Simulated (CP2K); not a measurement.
# PM6 run of GeHBr (SMILES [GeH][Br])

What is the vertical ionisation energy of GeHBr at PM6? 

The calculation is run with CP2K 2026.2.

1 further run of the same task is left out (set aside as unsound or not needed).

## (1) The system as given

GeHBr has 3 atoms, charge 0, and is taken as a singlet. As SMILES, `[GeH][Br]`. Geometry: relaxed at PBE0-D4/def2-TZVP.

Bond lengths: Ge1–Br2 2.339 Å, Ge1–H3 1.598 Å. Angles: Br2–Ge1–H3 93.3°.

## (2) Energy and forces at PM6

molecule.inp

```
&FORCE_EVAL
    METHOD QUICKSTEP
    &DFT
        CHARGE 0
        MULTIPLICITY 1
        &QS
            METHOD PM6
            EPS_DEFAULT 1.0E-10
            &SE
                &COULOMB
                    CUTOFF [angstrom] 50
                    RC_RANGE [angstrom] 0
                &END COULOMB
                &EXCHANGE
                    CUTOFF [angstrom] 50
                    RC_RANGE [angstrom] 0
                &END EXCHANGE
            &END SE
        &END QS
        &POISSON
            PERIODIC NONE
            POISSON_SOLVER ANALYTIC
        &END POISSON
        &SCF
            SCF_GUESS ATOMIC
            EPS_SCF 1.0E-07
            MAX_SCF 150
            ADDED_MOS 2
            &DIAGONALIZATION
                ALGORITHM STANDARD
            &END DIAGONALIZATION
            &MIXING
                METHOD DIRECT_P_MIXING
                ALPHA 0.4
            &END MIXING
        &END SCF
        &PRINT
            &MOMENTS
                PERIODIC F
                REFERENCE COM
                MAX_MOMENT 1
            &END MOMENTS
            &MO ON
                ENERGIES T
                OCCUPATION_NUMBERS T
                NDIGITS 6
                &EACH
                    QS_SCF 0
                &END EACH
                ADD_LAST NUMERIC
            &END MO
            &HIRSHFELD OFF
            &END HIRSHFELD
        &END PRINT
    &END DFT
    &SUBSYS
        &CELL
            ABC [angstrom] 13.7 14.3 13.2
            PERIODIC NONE
        &END CELL
        &COORD
            UNIT bohr
            Ge     0.6791676    -1.6249755     0.1776343
            Br     1.2729195     2.6781199     0.9938070
            H     -1.9728741    -1.1757876    -1.1965746
        &END COORD
        &TOPOLOGY
            &CENTER_COORDINATES
            &END CENTER_COORDINATES
        &END TOPOLOGY
    &END SUBSYS
    &PRINT
        &FORCES ON
        &END FORCES
    &END PRINT
&END FORCE_EVAL

&GLOBAL
    PROJECT_NAME molecule
    RUN_TYPE ENERGY_FORCE
    PRINT_LEVEL MEDIUM
&END GLOBAL
```

Launch:

```sh
$ OMP_NUM_THREADS=1 cp2k.psmp molecule.inp > molecule.out
```

Output (excerpt; [...] marks lines left out):

```text
CP2K| version string:                                       CP2K version 2026.2
[...]
 GLOBAL| Method name                                                        CP2K
[...]
 GLOBAL| Run type                                                   ENERGY_FORCE
[...]
                             - Atoms:                                          3
[...]
                             - Spherical basis functions:                     14
[...]
 Number of electrons:                                                         12
[...]
     1 P_Mix/Diag. 0.40E+00    0.0     0.76411684       -10.5525302103 -1.06E+01
[...]
    19 DIIS/Diag.  0.31E-07    0.0     0.00000004       -11.7826245116  0.00E+00
  *** SCF run converged in    19 steps ***
  Core-core repulsion energy [eV]:                            197.85069094622722
  Core Hamiltonian energy [eV]:                              -490.35073048586850
  Two-electron integral energy [eV]:                          -56.24295776622934
  Electronic energy [eV]:                                    -518.47220936898316
  Total energy [eV]:                                         -320.62151842275597
  Atomic reference energy [eV]:                               322.18046345749042
  Heat of formation [kcal/mol]:                                35.95012938911744
[...]
 SE_DIPOLE| Moment [Debye]          1.58363168       1.26270704       0.99737364
 SE_DIPOLE| Derivative [a.u.]       0.00000000       0.00000000       0.00000000
 ENERGY| Total FORCE_EVAL ( QS ) energy [hartree]            -11.782624511597767
 FORCES| Atomic forces [hartree/bohr]
 FORCES|   Atom     x               y               z               |f|
 FORCES|      1 -1.49847127E-02  9.45517873E-03 -6.96588028E-03   1.90385269E-02
 FORCES|      2  2.60648403E-03 -2.55698780E-03  1.10631528E-03   3.81521679E-03
 FORCES|      3  1.23782287E-02 -6.89819094E-03  5.85956500E-03   1.53342781E-02
 FORCES| Sum     1.38777878E-17  4.16333634E-17  1.38777878E-17
 FORCES| Total atomic force                                       4.60274151E-17
[...]
```

It took 0.26 s on 1 thread of Arm Neoverse V1, shared host.

## (3) The doublet cation, same level

gas.inp

```
&GLOBAL
    PROJECT gas
    RUN_TYPE ENERGY_FORCE
    PRINT_LEVEL MEDIUM
&END

&FORCE_EVAL
    METHOD QUICKSTEP
    &DFT
        CHARGE 1
        MULTIPLICITY 2
        UNRESTRICTED_KOHN_SHAM T
        &QS
            METHOD PM6
            EPS_DEFAULT 1.0E-10
            &SE
                &COULOMB
                    CUTOFF [angstrom] 50
                    RC_RANGE [angstrom] 0
                &END
                &EXCHANGE
                    CUTOFF [angstrom] 50
                    RC_RANGE [angstrom] 0
                &END
            &END
        &END
        &POISSON
            PERIODIC NONE
            POISSON_SOLVER ANALYTIC
        &END
        &SCF
            SCF_GUESS ATOMIC
            EPS_SCF 1.0E-07
            MAX_SCF 150
            ADDED_MOS 8
            &DIAGONALIZATION
                ALGORITHM STANDARD
            &END
            &MIXING
                METHOD DIRECT_P_MIXING
                ALPHA 0.4
            &END
        &END
        &PRINT
            &MOMENTS
                PERIODIC F
                REFERENCE COM
                MAX_MOMENT 1
            &END
            &MO ON
                ENERGIES T
                OCCUPATION_NUMBERS T
                NDIGITS 6
                &EACH
                    QS_SCF 0
                &END
                ADD_LAST NUMERIC
            &END
            &HIRSHFELD OFF
            &END
        &END
    &END
    &SUBSYS
        ! vacuum box
        &CELL
            ABC 13.7 14.3 13.2
            PERIODIC NONE
        &END
        &COORD
            UNIT bohr
            Ge     0.6791676    -1.6249755     0.1776343
            Br     1.2729195     2.6781199     0.9938070
            H     -1.9728741    -1.1757876    -1.1965746
        &END
        &TOPOLOGY
            &CENTER_COORDINATES
            &END
        &END
    &END
    ! extra output
    &PRINT
        &FORCES ON
        &END
    &END
&END
```

Launch:

```sh
$ OMP_NUM_THREADS=1 cp2k.psmp gas.inp > gas.out
```

Output (excerpt; [...] marks lines left out):

```text
CP2K| version string:                                       CP2K version 2026.2
[...]
 GLOBAL| Method name                                                        CP2K
[...]
 GLOBAL| Run type                                                   ENERGY_FORCE
[...]
                             - Atoms:                                          3
[...]
                             - Spherical basis functions:                     14
[...]
 Number of electrons:                                                          6
[...]
     1 P_Mix/Diag. 0.40E+00    0.0     0.45167301       -11.6485138800 -1.16E+01
[...]
    31 DIIS/Diag.  0.13E-06    0.0     0.00000010       -11.4643631143 -1.30E-13
  *** SCF run converged in    31 steps ***
  Core-core repulsion energy [eV]:                            197.85069094622722
  Core Hamiltonian energy [eV]:                              -460.30263978173963
  Two-electron integral energy [eV]:                          -99.01847307686100
  Electronic energy [eV]:                                    -509.81187632017009
  Total energy [eV]:                                         -311.96118537394290
  Atomic reference energy [eV]:                               322.18046345749042
  Heat of formation [kcal/mol]:                               235.66216972459475
[...]
 SE_DIPOLE| Moment [Debye]          1.46650388       5.49479846       1.42308696
 SE_DIPOLE| Derivative [a.u.]       0.00000000       0.00000000       0.00000000
 ENERGY| Total FORCE_EVAL ( QS ) energy [hartree]            -11.464363114292023
 FORCES| Atomic forces [hartree/bohr]
 FORCES|   Atom     x               y               z               |f|
 FORCES|      1 -1.97360065E-02  4.45738143E-02 -5.46549913E-03   4.90530994E-02
 FORCES|      2  5.24034944E-03 -2.74664899E-02 -3.53778600E-04   2.79641644E-02
 FORCES|      3  1.44956571E-02 -1.71073244E-02  5.81927773E-03   2.31656775E-02
 FORCES| Sum    -2.77555756E-17 -1.80411242E-16 -1.38777878E-17
 FORCES| Total atomic force                                       1.83060594E-16
[...]
```

It took 0.3 s on 1 thread of Arm Neoverse V1, shared host.

## (4) What came out

At PM6:

| quantity | value |
| --- | --- |
| singlet GeHBr: total energy | -11.78262 Eh |
| singlet GeHBr: dipole moment | 2.26 D |
| singlet GeHBr: HOMO energy | -8.76 eV |
| singlet GeHBr: LUMO energy | -2.14 eV |
| singlet GeHBr: HOMO–LUMO gap | 6.62 eV |
| singlet GeHBr: heat of formation at this unrelaxed shape | 36.0 kcal/mol |
| singlet GeHBr: largest force on an atom | 0.979 eV/Å |
| doublet cation: total energy | -11.46436 Eh |
| doublet cation: HOMO energy (highest over α and β) | -14.82 eV |
| doublet cation: LUMO energy (lowest over α and β) | -8.56 eV |
| doublet cation: heat of formation at this unrelaxed shape | 235.7 kcal/mol |
| doublet cation: largest force on an atom | 2.522 eV/Å |
| vertical ionisation energy (to the doublet cation) | 8.660 eV |

In words: The vertical ionisation energy comes to 8.66 eV (200 kcal/mol). The largest force (singlet GeHBr) is 0.98 eV/Å: the shape isn't a stationary point for this species at this level.
